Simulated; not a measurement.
**YbAg: energy over volume and cell shape**

Aim: map the energy of YbAg (Pm-3m, No. 221; 2 atoms in the cell) over two coordinates, and find its wells, ridges and stiffness.

Program: an electronic-structure code. Level of theory: DFT PBEsol, scalar-relativistic, plane waves, PAW. These are calculated values, not measurements.

26 further runs of the same task are left out: 26 set aside as unsound or not needed.

**1. The starting structure**

Symmetry: Pm-3m, No. 221, cubic system. The conventional cell has a = 3.577 Å, b = 3.577 Å, c = 3.577 Å, α = 90.00°, β = 90.00°, γ = 90.00°. Yb (site symmetry m-3m) has 8 Ag at 3.10 Å as nearest neighbours. Around Ag (site symmetry m-3m) lie 8 Yb at 3.10 Å.

As a file:

```
CELL_PARAMETERS angstrom
3.57694 0.00000 0.00000
0.00000 3.57694 0.00000
0.00000 0.00000 3.57694
ATOMIC_POSITIONS crystal
Yb 0.00000 0.00000 0.00000
Ag 0.50000 0.50000 0.50000
```

This cell was relaxed beforehand with the same method: volume 22.88 Å³/atom, gap on the mesh none (metal).

**2. The zero of the map**

Input file input.yaml:

```yaml
crystal:
  lattice:
    - [3.576938828, 0.0, 0.0]
    - [0.0, 3.576938828, 0.0]
    - [0.0, 0.0, 3.576938828]
  atoms:
    - { symbol: Yb, position: [0.0, 0.0, 0.0] }
    - { symbol: Ag, position: [0.5, 0.5, 0.5] }
basis:
  ecutwfc: 420
kpoints:
  mp_grid: { grid: [14, 14, 14] }
hamiltonian:
  xc: pbesol
scf:
  occupations: { method: gaussian, width: 0.15 }
output:
  forces: true
  stress: true
  eigenvalues: true
  write_density: true
  write_potential: true
  elf: true
  volumetric_format: npy
```

Run with:

```
dft run input.yaml --threads 2 --pin off --max-ram 5120MiB --backend cpu --events-out ev --progress --plain --runs-dir out
```

Output, shortened:

```text
Warning: RAYON_NUM_THREADS=2 ignored (pool sized by the plan → 2); use --threads N
[...]
Pseudopotentials: kind: paw
Pseudopotential: Yb, paw, valence charge 24, recommended cutoff 420 eV (normal), Yb.paw
Pseudopotential: Ag, paw, valence charge 19, recommended cutoff 420 eV (normal), Ag.paw
Functional definition: PBEsol
[...]
Crystal: 2 atoms, lattice volume = 45.765 Å³
Basis set: ecut = 420 eV, 895 PW (Γ), exchange–correlation on 48×48×48 points (8 copies of the dense FFT grid, shifted against one another)
Bands: 26, of which v1, the nominal top of the filled ones, is band 22 counted from 1 (21 counted from 0)
Symmetry: 48 space group operations
Space group: Pm-3m (ITA 221), of the structure as read, at distance tolerance 3.6e-5 Å
k-points: 120 of 2744
[...]
SCF iter   1: F=—  HF=-21199.417122 eV  |F-HF|=—  |Δ(HF+E_count)|=         —  Δρ=9.02e-3  dr2=4.17e-2  ethr=1.77e-3  ⟨swp⟩=5.3  Hψ=14314  notcnv=0
[...]
SCF iter   8: F=-21199.408613 eV  HF=-21199.408613 eV  |F-HF|=4.07e-9  |Δ(HF+E_count)|=   8.29e-8  Δρ=2.98e-6  dr2=4.82e-9  ethr=2.33e-10  ⟨swp⟩=8.7  Hψ=25066  notcnv=0
[...]
SCF converged after 8 iterations
Free energy (F): -21199.408613 eV
[...]
E sigma→0 (E₀):  -21199.393845 eV
Entropy (-TS):   -0.029536 eV (-14.768 meV/atom)
Fermi energy:    14.946717 eV
[...]
--- Forces (eV/Å), atoms counted from 1 ---
  atom   1  Yb    -0.00000000     0.00000000     0.00000000
  atom   2  Ag     0.00000000    -0.00000000     0.00000000
[...]
--- Stress (GPa, compression-positive) ---
        0.014784      -0.000000       0.000000
       -0.000000       0.014784       0.000000
        0.000000       0.000000       0.014784
  P = ⅓ Tr σ = 0.0148 GPa (0.148 kbar)
--- Band table (eV; the first three rows and the last of 120) ---
  k-point 0: bands = ["-77.4439", "-40.9226", "-40.9226", "-40.9226", "-36.4646", "-8.7047", "-8.7047", "-8.7047", "8.3265", "9.4986", "9.4986", "10.3050", "10.3050", "10.3050", "14.5872", "14.5872", "14.5872", "14.5983", "14.5983", "14.5983", "14.6393", "16.7536", "16.7536", "21.2847", [...]
[...]
```

Run time: 6 s. Hardware: 2 threads of Arm Neoverse V1, shared host; peak memory 0.41 GiB.

Density in a lattice plane of the grid's cell (edges 3.58 and 3.58 Å, at 0.000 of the third edge), which holds Yb.

Ten even steps from '0' (0.08 e/Å³) to '9' (41.09 e/Å³):
```
875310000000000000001357
543100000000000000000134
221000000000000000000012
000000000000000000000000
000000000000000000000000
000000000000000000000000
000000000000000000000000
000000000000000000000000
000000000000000000000000
000000000000000000000000
000000000000000000000000
000000000000000000000000
000000000000000000000000
000000000000000000000000
000000000000000000000000
000000000000000000000000
221000000000000000000012
543100000000000000000134
875310000000000000001357
986310000000000000001368
```
Columns run along the first of these edges and rows up along the second, over one cell in 24 and 20 even steps from the bottom left corner. Atoms in the plane (fractional): Yb at (0.00, 0.00).

ELF in the same plane.

Values, 12 rows by 12 columns:
```
0.75 0.79 0.74 0.42 0.09 0.07 0.11 0.07 0.09 0.42 0.74 0.79
0.78 0.74 0.58 0.25 0.07 0.12 0.19 0.12 0.07 0.25 0.58 0.74
0.49 0.42 0.25 0.11 0.11 0.21 0.28 0.21 0.11 0.11 0.25 0.42
0.11 0.09 0.07 0.11 0.21 0.29 0.31 0.29 0.21 0.11 0.07 0.09
0.06 0.07 0.12 0.21 0.29 0.31 0.30 0.31 0.29 0.21 0.12 0.07
0.09 0.11 0.19 0.28 0.31 0.30 0.29 0.30 0.31 0.28 0.19 0.11
0.06 0.07 0.12 0.21 0.29 0.31 0.30 0.31 0.29 0.21 0.12 0.07
0.11 0.09 0.07 0.11 0.21 0.29 0.31 0.29 0.21 0.11 0.07 0.09
0.49 0.42 0.25 0.11 0.11 0.21 0.28 0.21 0.11 0.11 0.25 0.42
0.78 0.74 0.58 0.25 0.07 0.12 0.19 0.12 0.07 0.25 0.58 0.74
0.75 0.79 0.74 0.42 0.09 0.07 0.11 0.07 0.09 0.42 0.74 0.79
0.61 0.75 0.78 0.49 0.11 0.06 0.09 0.06 0.11 0.49 0.78 0.75
```
Columns run along the first of these edges and rows up along the second, over one cell in 12 and 12 even steps from the bottom left corner. Atoms in the plane (fractional): Yb at (0.00, 0.00).

Both are smooth fields of the valence electrons: close to the nuclei they are not physical.

**3. Plan of the scan**

The energy is mapped over volume and the cell's shape.

- volume per atom: 7 values from 19.22 to 26.54 Å³
- c/a of the conventional cell: 9 values from 0.870 to 1.518

Nothing else is relaxed (symmetry fixes all fractional coordinates). Energies count from the relaxed crystal. Points are written as (first, second).

Of the runs on the grid, 8 are shown in the steps below; the others differ only in the two coordinates.

**4. The run at (24.10 Å³, 1.321)**

Input file input.yaml:

```yaml
crystal:
  lattice:
    - [3.3171540403, 0.0, 0.0]
    - [0.0, 3.3171540403, 0.0]
    - [0.0, 0.0, 4.380965341]
  atoms:
    - { symbol: Yb, position: [0.0, 0.0, 0.0] }
    - { symbol: Ag, position: [0.5, 0.5, 0.5] }
basis:
  ecutwfc: 420
kpoints:
  mp_grid: { grid: [14, 14, 14] }
hamiltonian:
  xc: pbesol
scf:
  occupations: { method: gaussian, width: 0.15 }
output:
  forces: true
  stress: true
  eigenvalues: true
```

Run with:

```
dft run input.yaml --threads 2 --pin off --max-ram 5120MiB --backend cpu --events-out ev --progress --plain --runs-dir out
```

Output, shortened:

```text
Warning: RAYON_NUM_THREADS=2 ignored (pool sized by the plan → 2); use --threads N
[...]
Pseudopotentials: kind: paw
Pseudopotential: Yb, paw, valence charge 24, recommended cutoff 420 eV (normal), Yb.paw
Pseudopotential: Ag, paw, valence charge 19, recommended cutoff 420 eV (normal), Ag.paw
Functional definition: PBEsol
[...]
Crystal: 2 atoms, lattice volume = 48.206 Å³
Basis set: ecut = 420 eV, 959 PW (Γ), exchange–correlation on 48×48×60 points (8 copies of the dense FFT grid, shifted against one another)
Bands: 26, of which v1, the nominal top of the filled ones, is band 22 counted from 1 (21 counted from 0)
Symmetry: 16 space group operations
Space group: P4/mmm (ITA 123), of the structure as read, at distance tolerance 3.6e-5 Å
k-points: 288 of 2744
[...]
SCF iter   1: F=—  HF=-21199.214340 eV  |F-HF|=—  |Δ(HF+E_count)|=         —  Δρ=9.14e-3  dr2=4.45e-2  ethr=1.77e-3  ⟨swp⟩=5.1  Hψ=33805  notcnv=0
[...]
SCF iter   8: F=-21199.205835 eV  HF=-21199.205835 eV  |F-HF|=8.15e-8  |Δ(HF+E_count)|=   2.96e-8  Δρ=1.18e-5  dr2=3.76e-8  ethr=2.33e-10  ⟨swp⟩=7.9  Hψ=39449  notcnv=0
[...]
SCF converged after 8 iterations
Free energy (F): -21199.205835 eV
[...]
E sigma→0 (E₀):  -21199.193836 eV
Entropy (-TS):   -0.023998 eV (-11.999 meV/atom)
Fermi energy:    13.998401 eV
[...]
--- Forces (eV/Å), atoms counted from 1 ---
  atom   1  Yb    -0.00000000     0.00000000     0.00000000
  atom   2  Ag     0.00000000    -0.00000000    -0.00000000
[...]
--- Stress (GPa, compression-positive) ---
       -0.799726      -0.000000       0.000000
       -0.000000      -0.799726      -0.000000
        0.000000      -0.000000      -7.130594
  P = ⅓ Tr σ = -2.9100 GPa (-29.100 kbar)
--- Band table (eV; the first three rows and the last of 288) ---
  k-point 0: bands = ["-78.1321", "-41.6506", "-41.5906", "-41.5906", "-37.4865", "-9.8040", "-9.6283", "-9.6283", "7.6460", "8.8134", "8.8249", "9.5990", "9.5990", "9.9464", "13.5773", "13.5874", "13.6095", "13.6095", "13.6886", "13.6931", "13.6931", "15.1027", "15.3291", "16.7269", [...]
[...]
```

It took 9.5 s on 2 threads of Arm Neoverse V1, shared host; peak memory 0.53 GiB.

Energy on the map's scale: 101 meV/atom.

**5. Point (26.54 Å³, 1.518)**

input.yaml: that of step 4 with these lines changed.

```diff
@@ -2,5 +2,5 @@
   lattice:
-    - [3.3171540403, 0.0, 0.0]
-    - [0.0, 3.3171540403, 0.0]
-    - [0.0, 0.0, 4.380965341]
+    - [3.2704195988, 0.0, 0.0]
+    - [0.0, 3.2704195988, 0.0]
+    - [0.0, 0.0, 4.963515825]
   atoms:
```

Run with:

```
dft run input.yaml --threads 2 --pin off --max-ram 5120MiB --backend cpu --events-out ev --progress --plain --runs-dir out
```

Output, shortened:

```text
Warning: RAYON_NUM_THREADS=2 ignored (pool sized by the plan → 2); use --threads N
[...]
Pseudopotentials: kind: paw
Pseudopotential: Yb, paw, valence charge 24, recommended cutoff 420 eV (normal), Yb.paw
Pseudopotential: Ag, paw, valence charge 19, recommended cutoff 420 eV (normal), Ag.paw
Functional definition: PBEsol
[...]
Crystal: 2 atoms, lattice volume = 53.088 Å³
Basis set: ecut = 420 eV, 1049 PW (Γ), exchange–correlation on 48×48×72 points (8 copies of the dense FFT grid, shifted against one another)
Bands: 26, of which v1, the nominal top of the filled ones, is band 22 counted from 1 (21 counted from 0)
Symmetry: 16 space group operations
Space group: P4/mmm (ITA 123), of the structure as read, at distance tolerance 3.8e-5 Å
k-points: 288 of 2744
[...]
SCF iter   1: F=—  HF=-21198.843354 eV  |F-HF|=—  |Δ(HF+E_count)|=         —  Δρ=6.99e-3  dr2=2.64e-2  ethr=1.77e-3  ⟨swp⟩=5.3  Hψ=33752  notcnv=0
[...]
SCF iter   8: F=-21198.836336 eV  HF=-21198.836336 eV  |F-HF|=5.12e-8  |Δ(HF+E_count)|=   9.64e-8  Δρ=9.44e-6  dr2=7.11e-8  ethr=2.33e-10  ⟨swp⟩=5.8  Hψ=39542  notcnv=0
[...]
SCF converged after 8 iterations
Free energy (F): -21198.836336 eV
[...]
E sigma→0 (E₀):  -21198.824448 eV
Entropy (-TS):   -0.023776 eV (-11.888 meV/atom)
Fermi energy:    12.345650 eV
[...]
--- Forces (eV/Å), atoms counted from 1 ---
  atom   1  Yb     0.00000000     0.00000000     0.00000000
  atom   2  Ag     0.00000000     0.00000000     0.00000000
[...]
--- Stress (GPa, compression-positive) ---
       -2.759946       0.000000       0.000000
        0.000000      -2.759946       0.000000
        0.000000       0.000000     -11.935060
  P = ⅓ Tr σ = -5.8183 GPa (-58.183 kbar)
--- Band table (eV; the first three rows and the last of 288) ---
  k-point 0: bands = ["-79.3791", "-42.9051", "-42.8417", "-42.8417", "-39.2052", "-11.5241", "-11.3243", "-11.3243", "6.4918", "7.6005", "7.6240", "8.4134", "8.4134", "8.7649", "11.9316", "11.9321", "11.9585", "11.9585", "12.0516", "12.0650", "12.0650", "12.5937", "13.5022", "13.7454", [...]
[...]
```

Run time: 11 s. Hardware: 2 threads of Arm Neoverse V1, shared host; peak memory 0.56 GiB.

That is 286 meV/atom from the zero.

**6. The run at (19.22 Å³, 1.518)**

input.yaml: that of step 5 with these lines changed.

```diff
@@ -2,5 +2,5 @@
   lattice:
-    - [3.2704195988, 0.0, 0.0]
-    - [0.0, 3.2704195988, 0.0]
-    - [0.0, 0.0, 4.963515825]
+    - [2.9367930704, 0.0, 0.0]
+    - [0.0, 2.9367930704, 0.0]
+    - [0.0, 0.0, 4.457170843]
   atoms:
```

Run with:

```
dft run input.yaml --threads 2 --pin off --max-ram 5120MiB --backend cpu --events-out ev --progress --plain --runs-dir out
```

Output, shortened:

```text
[...]
SCF converged after 8 iterations
Free energy (F): -21198.860138 eV
[...]
E sigma→0 (E₀):  -21198.851658 eV
Entropy (-TS):   -0.016960 eV (-8.480 meV/atom)
Fermi energy:    18.198072 eV
[...]
--- Forces (eV/Å), atoms counted from 1 ---
  atom   1  Yb     0.00000000     0.00000000     0.00000000
  atom   2  Ag     0.00000000     0.00000000     0.00000000
[...]
--- Stress (GPa, compression-positive) ---
       13.205915       0.000000       0.000000
        0.000000      13.205915       0.000000
        0.000000       0.000000       4.307830
  P = ⅓ Tr σ = 10.2399 GPa (102.399 kbar)
--- Band table (eV; the first three rows and the last of 288) ---
  k-point 0: bands = ["-74.3203", "-37.8508", "-37.7421", "-37.7421", "-33.3003", "-5.6241", "-5.0329", "-5.0329", "10.9660", "12.0933", "12.1576", "13.5821", "13.5821", "14.2031", "17.5355", "17.5805", "17.6061", "17.6061", "17.7725", "17.7955", "17.7955", "18.5727", "18.9567", [...]
[...]
```

Run time: 8.3 s. Hardware: 2 threads of Arm Neoverse V1, shared host; peak memory 0.49 GiB.

On the map this point reads 274 meV/atom.

(Continued in part 2 of 2.)
